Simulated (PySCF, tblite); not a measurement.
# C₁₀H₆: changes of charge, part 2 of 2

tblite 0.8.0 and PySCF 2.14.0. Atoms count from 0. Earlier steps stand in the parts before.

### Step 10. Relaxing the molecule at PBE0-D3(BJ)/def2-SVP

This step treats C10H6+ (doublet), labelled `[CH]=[C+]c1ccc(C#C)cc1` (the label fixes atoms and charge, not where charge and spin sit).

Job settings and geometry (Å):

```
{"job": {"xc": "PBE0", "basis": "def2-SVP", "d3": "d3bj", "grid": 1, "kind": "geom"}, "charge": 1, "multiplicity": 2}
C     -3.982405     0.139765    -0.349445
C     -2.775488     0.100021    -0.243085
C     -1.388332     0.051751    -0.121710
C     -0.636788    -0.828430    -0.942403
C      0.724075    -0.877154    -0.823739
C      1.383884    -0.044767     0.116831
C      2.771379    -0.092428     0.234276
C      3.978461    -0.135006     0.337011
C      0.632183     0.834431     0.938375
C     -0.729214     0.879770     0.823354
H     -5.032236     0.173850    -0.441534
H     -1.155445    -1.452197    -1.654570
H      1.311478    -1.543422    -1.436896
H      5.028377    -0.172005     0.426523
H      1.151150     1.460252     1.648496
H     -1.317511     1.539709     1.442898
```

Standard output:

```text
step   0  E = -383.51013608  max force = 0.020701
step   1  E = -383.51235057  max force = 0.003324
step   2  E = -383.51236979  max force = 0.000113
step   3  E = -383.51237002  max force = 0.000047
optimisation converged
```

Wall time 86 s (1 thread of Arm Neoverse V2, shared host); peak memory 0.88 GiB.

Relaxation path:

| step | energy from step 0 (eV) | largest force component (eV/Å) |
| --- | --- | --- |
| 0 | 0.0000 | 1.0645 |
| 1 | -0.0603 | 0.1709 |
| 2 | -0.0608 | 0.0058 |
| 3 | -0.0608 | 0.0024 |

Close pairs (by a distance rule), those that changed most:

| bond | before (Å) | after (Å) | change (Å) |
| --- | --- | --- | --- |
| C7–H13 | 1.054 | 1.080 | +0.026 |
| C0–H10 | 1.054 | 1.080 | +0.025 |
| C4–H12 | 1.079 | 1.091 | +0.012 |
| C8–H14 | 1.079 | 1.091 | +0.012 |
| C3–H11 | 1.079 | 1.091 | +0.012 |
| C9–H15 | 1.080 | 1.091 | +0.012 |
| C6–C7 | 1.212 | 1.224 | +0.011 |
| C0–C1 | 1.212 | 1.224 | +0.011 |

The end geometry stands in the next job.

| at the end point | value |
| --- | --- |
| point group (found at 0.08 Å tolerance) | D2h |
| rotational constants (GHz, main isotopes) | 5.457, 0.719, 0.635 |
| ⟨S²⟩ | 0.785 |

### Step 11. Harmonic vibrations (C10H6+ (doublet), [CH]=[C+]c1ccc(C#C)cc1): PBE0-D3(BJ)/def2-SVP

Job settings and geometry (Å):

```
{"job": {"xc": "PBE0", "basis": "def2-SVP", "d3": "d3bj", "grid": 2, "kind": "hessian"}, "charge": 1, "multiplicity": 2}
C     -4.003814     0.149870    -0.348908
C     -2.785534     0.105644    -0.243154
C     -1.394507     0.054172    -0.122916
C     -0.639143    -0.831979    -0.951134
C      0.724225    -0.883179    -0.833367
C      1.390020    -0.049868     0.117556
C      2.781056    -0.101472     0.237612
C      3.999375    -0.146294     0.342664
C      0.634660     0.836276     0.945786
C     -0.728718     0.887484     0.828009
H     -5.078961     0.188345    -0.442213
H     -1.163643    -1.461446    -1.672082
H      1.316179    -1.554427    -1.457934
H      5.074567    -0.185438     0.435177
H      1.159155     1.465744     1.666737
H     -1.320669     1.558740     1.452574
```

Standard output:

```text
coarse grid: 14584 points
cycle   1  E = -383.4223838153  dE =  1.879e+00  |g| = 2.239e-01  |ddm| = 3.649e+00
cycle   2  E = -383.4111246670  dE =  1.126e-02  |g| = 2.785e-01  |ddm| = 6.171e-01
cycle   3  E = -383.4464486163  dE = -3.532e-02  |g| = 9.118e-02  |ddm| = 3.309e-01
cycle   4  E = -383.4502566842  dE = -3.808e-03  |g| = 4.694e-02  |ddm| = 1.120e-01
cycle   5  E = -383.4515238278  dE = -1.267e-03  |g| = 9.560e-03  |ddm| = 4.459e-02
cycle   6  E = -383.4516376383  dE = -1.138e-04  |g| = 5.179e-03  |ddm| = 2.085e-02
cycle   7  E = -383.4516934575  dE = -5.582e-05  |g| = 3.048e-03  |ddm| = 1.383e-02
cycle   8  E = -383.4517183580  dE = -2.490e-05  |g| = 1.295e-03  |ddm| = 1.143e-02
cycle   9  E = -383.4517227841  dE = -4.426e-06  |g| = 4.692e-04  |ddm| = 5.059e-03
final grid: 144312 points
cycle  10  E = -383.5124130523  dE = -2.962e-05  |g| = 3.626e-03  |ddm| = 2.305e-02
cycle  11  E = -383.5124107507  dE =  2.302e-06  |g| = 4.233e-03  |ddm| = 1.043e-02
cycle  12  E = -383.5124198198  dE = -9.069e-06  |g| = 1.708e-03  |ddm| = 6.263e-03
cycle  13  E = -383.5124214782  dE = -1.658e-06  |g| = 3.043e-04  |ddm| = 1.648e-03
cycle  14  E = -383.5124215497  dE = -7.149e-08  |g| = 1.529e-04  |ddm| = 4.572e-04
cycle  15  E = -383.5124215957  dE = -4.604e-08  |g| = 6.760e-05  |ddm| = 3.808e-04
cycle  16  E = -383.5124216161  dE = -2.038e-08  |g| = 2.653e-05  |ddm| = 3.616e-04
cycle  17  E = -383.5124216184  dE = -2.342e-09  |g| = 1.820e-05  |ddm| = 1.272e-04
cycle  18  E = -383.5124216188  dE = -4.064e-10  |g| = 6.515e-06  |ddm| = 4.053e-05
cycle  19  E = -383.5124216189  dE = -1.130e-10  |g| = 1.482e-06  |ddm| = 3.036e-05
cycle  20  E = -383.5124216189  dE = -2.501e-12  |g| = 1.554e-06  |ddm| = 3.785e-06
converged SCF energy = -383.5124216189

mode    cm-1
  1      67.0
  2     119.3
  3     170.0
  4     176.9
  5     322.3
  6     374.0
  7     384.9
  8     441.3
  9     511.0
 10     545.3
 11     574.5
 12     630.9
 13     670.5
 14     716.7
 15     717.2
 16     753.0
 17     753.3
 18     770.1
 19     825.0
 20     829.3
 21     883.1
 22    1007.2
 23    1024.9
 24    1026.3
 25    1140.3
 26    1189.7
 27    1265.8
 28    1297.3
 29    1297.9
 30    1365.5
 31    1490.1
 32    1505.3
 33    1527.4
 34    1696.0
 35    2117.5
 36    2178.6
 37    3239.6
 38    3240.1
 39    3251.5
 40    3252.8
 41    3441.0
 42    3442.6
ZPE 312.421  H(298)-E 337.483  G(298)-E 227.157 kJ/mol  S 370.04 J/(mol K)
```

Run time: 35 min. Hardware: 1 thread of Arm Neoverse V2, shared host; peak memory 2.8 GiB.

Zero-point energy 312.42 kJ/mol (xTB gave 297.20).

### Step 12. Single point (C10H6): wB97X-D3(BJ)/ma-def2-SVP

Geometry: PBE0-D3(BJ)/def2-SVP, that of another charge or spin state.

The job, as its differences from that of step 11:

```diff
@@ -1,2 +1,2 @@
-{"job": {"xc": "PBE0", "basis": "def2-SVP", "d3": "d3bj", "grid": 2, "kind": "hessian"}, "charge": 1, "multiplicity": 2}
+{"job": {"kind": "sp", "xc": "wB97X", "basis": "ma-def2-SVP", "d3": "d3bj", "grid": 2}, "charge": 0, "multiplicity": 1}
 C     -4.003814     0.149870    -0.348908
```

Standard output:

```text
coarse grid: 14584 points
cycle   1  E = -384.3486741854  dE =  2.101e+00  |g| = 3.450e-01  |ddm| = 1.062e+01
cycle   2  E = -384.3842858006  dE = -3.561e-02  |g| = 1.680e-01  |ddm| = 2.322e+00
cycle   3  E = -384.3900821537  dE = -5.796e-03  |g| = 8.458e-02  |ddm| = 1.005e+00
cycle   4  E = -384.3917401462  dE = -1.658e-03  |g| = 3.567e-02  |ddm| = 2.936e-01
cycle   5  E = -384.3920634686  dE = -3.233e-04  |g| = 5.863e-03  |ddm| = 8.081e-02
cycle   6  E = -384.3920749499  dE = -1.148e-05  |g| = 1.300e-03  |ddm| = 3.695e-02
cycle   7  E = -384.3920762901  dE = -1.340e-06  |g| = 4.062e-04  |ddm| = 1.410e-02
final grid: 144312 points
cycle   8  E = -384.4384942644  dE = -1.396e-05  |g| = 1.595e-03  |ddm| = 1.003e-01
cycle   9  E = -384.4384947898  dE = -5.253e-07  |g| = 9.493e-04  |ddm| = 1.769e-02
cycle  10  E = -384.4384950150  dE = -2.252e-07  |g| = 1.633e-04  |ddm| = 4.366e-03
cycle  11  E = -384.4384950231  dE = -8.093e-09  |g| = 7.081e-05  |ddm| = 1.481e-03
converged SCF energy = -384.4384950231
```

It took 15 s on 1 thread of Arm Neoverse V2, shared host; peak memory 1 GiB.

### Step 13. Single point (C10H6+ (doublet), [CH]=[C+]c1ccc(C#C)cc1): wB97X-D3(BJ)/ma-def2-SVP

Geometry: PBE0-D3(BJ)/def2-SVP.

The job, as its differences from that of step 12:

```diff
@@ -1,2 +1,2 @@
-{"job": {"kind": "sp", "xc": "wB97X", "basis": "ma-def2-SVP", "d3": "d3bj", "grid": 2}, "charge": 0, "multiplicity": 1}
+{"job": {"kind": "sp", "xc": "wB97X", "basis": "ma-def2-SVP", "d3": "d3bj", "grid": 2}, "charge": 1, "multiplicity": 2}
 C     -4.003814     0.149870    -0.348908
```

Standard output:

```text
final grid: 144312 points
cycle   1  E = -384.1223723577  dE = -1.830e-02  |g| = 1.137e-01  |ddm| = 7.811e-01
cycle   2  E = -384.1238303674  dE = -1.458e-03  |g| = 1.159e-01  |ddm| = 8.557e-01
cycle   3  E = -384.1307945911  dE = -6.964e-03  |g| = 2.400e-02  |ddm| = 2.646e-01
cycle   4  E = -384.1313173426  dE = -5.228e-04  |g| = 9.771e-03  |ddm| = 8.211e-02
cycle   5  E = -384.1316681267  dE = -3.508e-04  |g| = 5.595e-03  |ddm| = 4.839e-02
cycle   6  E = -384.1317673505  dE = -9.922e-05  |g| = 2.494e-03  |ddm| = 3.187e-02
cycle   7  E = -384.1317904944  dE = -2.314e-05  |g| = 1.172e-03  |ddm| = 1.547e-02
cycle   8  E = -384.1317968882  dE = -6.394e-06  |g| = 6.804e-04  |ddm| = 8.414e-03
cycle   9  E = -384.1317984413  dE = -1.553e-06  |g| = 2.842e-04  |ddm| = 5.304e-03
cycle  10  E = -384.1317987506  dE = -3.092e-07  |g| = 1.163e-04  |ddm| = 2.681e-03
cycle  11  E = -384.1317987969  dE = -4.630e-08  |g| = 5.448e-05  |ddm| = 9.483e-04
cycle  12  E = -384.1317988073  dE = -1.045e-08  |g| = 3.450e-05  |ddm| = 4.999e-04
cycle  13  E = -384.1317988088  dE = -1.525e-09  |g| = 1.369e-05  |ddm| = 1.372e-04
converged SCF energy = -384.1317988088
```

Wall time 46 s (1 thread of Arm Neoverse V2, shared host); peak memory 1.2 GiB.

### Step 14. Single point (C₁₀H₆): wB97X-D3(BJ)/ma-def2-SVP in water

Geometry: PBE0-D3(BJ)/def2-SVP.

Job settings and geometry (Å):

```
{"job": {"kind": "sp", "xc": "wB97X", "basis": "ma-def2-SVP", "d3": "d3bj", "grid": 2, "solvent": "water"}, "charge": 0, "multiplicity": 1}
C     -4.033420     0.142349    -0.346973
C     -2.825090     0.100110    -0.243797
C     -1.403617     0.050385    -0.122159
C     -0.646775    -0.816458    -0.929737
C      0.733928    -0.865278    -0.811417
C      1.401057    -0.048341     0.118218
C      2.822439    -0.098361     0.240795
C      4.030600    -0.140502     0.345966
C      0.644215     0.818625     0.925679
C     -0.736459     0.867448     0.807358
H     -5.103180     0.179771    -0.437787
H     -1.158881    -1.453289    -1.653219
H      1.315696    -1.540699    -1.441153
H      5.100170    -0.177712     0.439084
H      1.156325     1.455395     1.649208
H     -1.318243     1.542809     1.437138
```

Standard output:

```text
final grid: 144312 points
cycle   1  E = -384.4531738349  dE = -7.978e-04  |g| = 1.606e-02  |ddm| = 1.381e+00
cycle   2  E = -384.4532365195  dE = -6.268e-05  |g| = 1.278e-02  |ddm| = 3.992e-01
cycle   3  E = -384.4532771147  dE = -4.060e-05  |g| = 3.622e-03  |ddm| = 6.540e-02
cycle   4  E = -384.4532817436  dE = -4.629e-06  |g| = 1.113e-03  |ddm| = 5.970e-02
cycle   5  E = -384.4532822779  dE = -5.343e-07  |g| = 1.796e-04  |ddm| = 2.468e-02
cycle   6  E = -384.4532822887  dE = -1.081e-08  |g| = 6.267e-05  |ddm| = 1.086e-03
cycle   7  E = -384.4532822903  dE = -1.650e-09  |g| = 8.184e-06  |ddm| = 8.672e-04
converged SCF energy = -384.4532822903
```

Wall time 16 s (1 thread of Arm Neoverse V2, shared host); peak memory 1.2 GiB.

### Step 15. Single point (C10H6+ (doublet), [CH]=[C+]c1ccc(C#C)cc1): wB97X-D3(BJ)/ma-def2-SVP in water

Geometry: PBE0-D3(BJ)/def2-SVP.

Job settings and geometry (Å):

```
{"job": {"kind": "sp", "xc": "wB97X", "basis": "ma-def2-SVP", "d3": "d3bj", "grid": 2, "solvent": "water"}, "charge": 1, "multiplicity": 2}
C     -4.003814     0.149870    -0.348908
C     -2.785534     0.105644    -0.243154
C     -1.394507     0.054172    -0.122916
C     -0.639143    -0.831979    -0.951134
C      0.724225    -0.883179    -0.833367
C      1.390020    -0.049868     0.117556
C      2.781056    -0.101472     0.237612
C      3.999375    -0.146294     0.342664
C      0.634660     0.836276     0.945786
C     -0.728718     0.887484     0.828009
H     -5.078961     0.188345    -0.442213
H     -1.163643    -1.461446    -1.672082
H      1.316179    -1.554427    -1.457934
H      5.074567    -0.185438     0.435177
H      1.159155     1.465744     1.666737
H     -1.320669     1.558740     1.452574
```

Standard output:

```text
final grid: 144312 points
cycle   1  E = -384.2076462664  dE = -4.349e-04  |g| = 1.289e-02  |ddm| = 1.040e+00
cycle   2  E = -384.2076951209  dE = -4.885e-05  |g| = 1.137e-02  |ddm| = 2.247e-01
cycle   3  E = -384.2077721841  dE = -7.706e-05  |g| = 2.775e-03  |ddm| = 4.770e-02
cycle   4  E = -384.2077848676  dE = -1.268e-05  |g| = 1.423e-03  |ddm| = 4.658e-02
cycle   5  E = -384.2077892374  dE = -4.370e-06  |g| = 5.835e-04  |ddm| = 1.565e-02
cycle   6  E = -384.2077911992  dE = -1.962e-06  |g| = 2.761e-04  |ddm| = 8.331e-03
cycle   7  E = -384.2077914796  dE = -2.804e-07  |g| = 9.982e-05  |ddm| = 2.925e-03
cycle   8  E = -384.2077915193  dE = -3.967e-08  |g| = 6.191e-05  |ddm| = 1.490e-03
cycle   9  E = -384.2077915316  dE = -1.233e-08  |g| = 3.183e-05  |ddm| = 3.947e-04
cycle  10  E = -384.2077915356  dE = -4.020e-09  |g| = 1.321e-05  |ddm| = 2.633e-04
converged SCF energy = -384.2077915356
```

Run time: 32 s. Hardware: 1 thread of Arm Neoverse V2, shared host; peak memory 1.2 GiB.

### Step 16. Changes of charge: wB97X-D3(BJ)/ma-def2-SVP

This step combines the energies above: geometries from PBE0-D3(BJ)/def2-SVP, zero-point and thermal terms from PBE0-D3(BJ)/def2-SVP.

Job settings and geometry (Å):

```
{"job": {"kind": "rx", "dirs": [1], "geom": {"xc": "PBE0", "basis": "def2-SVP", "d3": "d3bj", "grid": 1}, "hess": 1, "level": {"xc": "wB97X", "basis": "ma-def2-SVP", "d3": "d3bj", "solvents": ["water"]}}, "charge": 0, "multiplicity": 1}
C     -4.033420     0.142349    -0.346973
C     -2.825090     0.100110    -0.243797
C     -1.403617     0.050385    -0.122159
C     -0.646775    -0.816458    -0.929737
C      0.733928    -0.865278    -0.811417
C      1.401057    -0.048341     0.118218
C      2.822439    -0.098361     0.240795
C      4.030600    -0.140502     0.345966
C      0.644215     0.818625     0.925679
C     -0.736459     0.867448     0.807358
H     -5.103180     0.179771    -0.437787
H     -1.158881    -1.453289    -1.653219
H      1.315696    -1.540699    -1.441153
H      5.100170    -0.177712     0.439084
H      1.156325     1.455395     1.649208
H     -1.318243     1.542809     1.437138
```

Output (the driver's rows laid out field by field):

```text
ionisation and electron attachment, wB97X-D3(BJ)/ma-def2-SVP // PBE0-D3(BJ)/def2-SVP

row 1
  change                  oxidation
  charge                  1
  multiplicity            2
  vertical_ev             8.6196
  vertical_s2             0.807
  formula                 C10H6
  smiles                  [CH]=[C+]c1ccc(C#C)cc1
  kept                    yes
  pieces                  1
  point_group             D2h
  adiabatic_electronic_ev 8.5065
  adiabatic_ev            8.4863
  free_energy_ev          8.4626
  s2                      0.817
  bonds_moved             5 6 1.428 1.397; 1 2 1.428 1.397; 2 3 1.406 1.429; 5 8 1.406 1.429
  spin_on                 7 C 0.335; 0 C 0.335; 2 C 0.251; 5 C 0.251
  charge_moved            7 C 0.182; 0 C 0.182; 2 C 0.106; 5 C 0.106
  vertical_back_ev        8.3456
  relaxation_parent_ev    0.1609
  relaxation_ion_ev       0.1131
  reorganisation_ev       0.274
  solution                solvent water, absolute_potential_v 6.6362, solvation_parent_kj -23.3, solvation_ion_kj -199.52
```

Wall time 56 min (1 thread of Arm Neoverse V2, shared host); peak memory 1.2 GiB.

Energy taken up on oxidation, or given off on reduction (eV; adiabatic with zero-point energy):

| change | product | vertical | adiabatic | free energy | reorganisation | ⟨S²⟩ |
| --- | --- | --- | --- | --- | --- | --- |
| oxidation (multiplicity 2) | [CH]=[C+]c1ccc(C#C)cc1 | 8.62 | 8.49 | 8.46 | 0.27 | 0.82 |

On oxidation to multiplicity 2 charge changes most on C7 (+0.18 e), C0 (+0.18 e), C2 (+0.11 e); the spin sits on C7 (0.34), C0 (0.34), C2 (0.25); the bond C5–C6 goes from 1.428 to 1.397 Å; the absolute potential is 6.64 V in water.

### Step 17. Outcome

This closing draws on all 2 parts.

| quantity | value |
| --- | --- |
| strongest single infrared mode (GFN2-xTB) | 3089 cm⁻¹, 87 km/mol |
| zero-point energy (GFN2-xTB) | 71.9 kcal/mol |
| point group | D2h |
| rotational constants (main isotopes) | 5.68, 0.71, 0.63 GHz |
| surface potential, least and greatest | -0.72 V and 1.53 V |
| ionisation energy (wB97X-D3(BJ)/ma-def2-SVP) | vertical 8.62 eV, adiabatic 8.49 eV |

**Reading.** All 42 modes are real, so the xTB geometry is a minimum. Unscaled tight-binding wavenumbers are off by several per cent, some by more. Its intensities can rank the bands wrongly. The optimisation took 3 steps and gained 0.077 eV; among the close pairs (by a distance rule), C0–H10 changed most, from 1.049 to 1.074 Å (PBE0/def2-SVP). At wB97X-D3(BJ)/ma-def2-SVP, relaxation with the zero-point term after oxidation moves the energy taken up from 8.62 eV (vertical) to 8.49 eV (adiabatic, with zero-point energy).
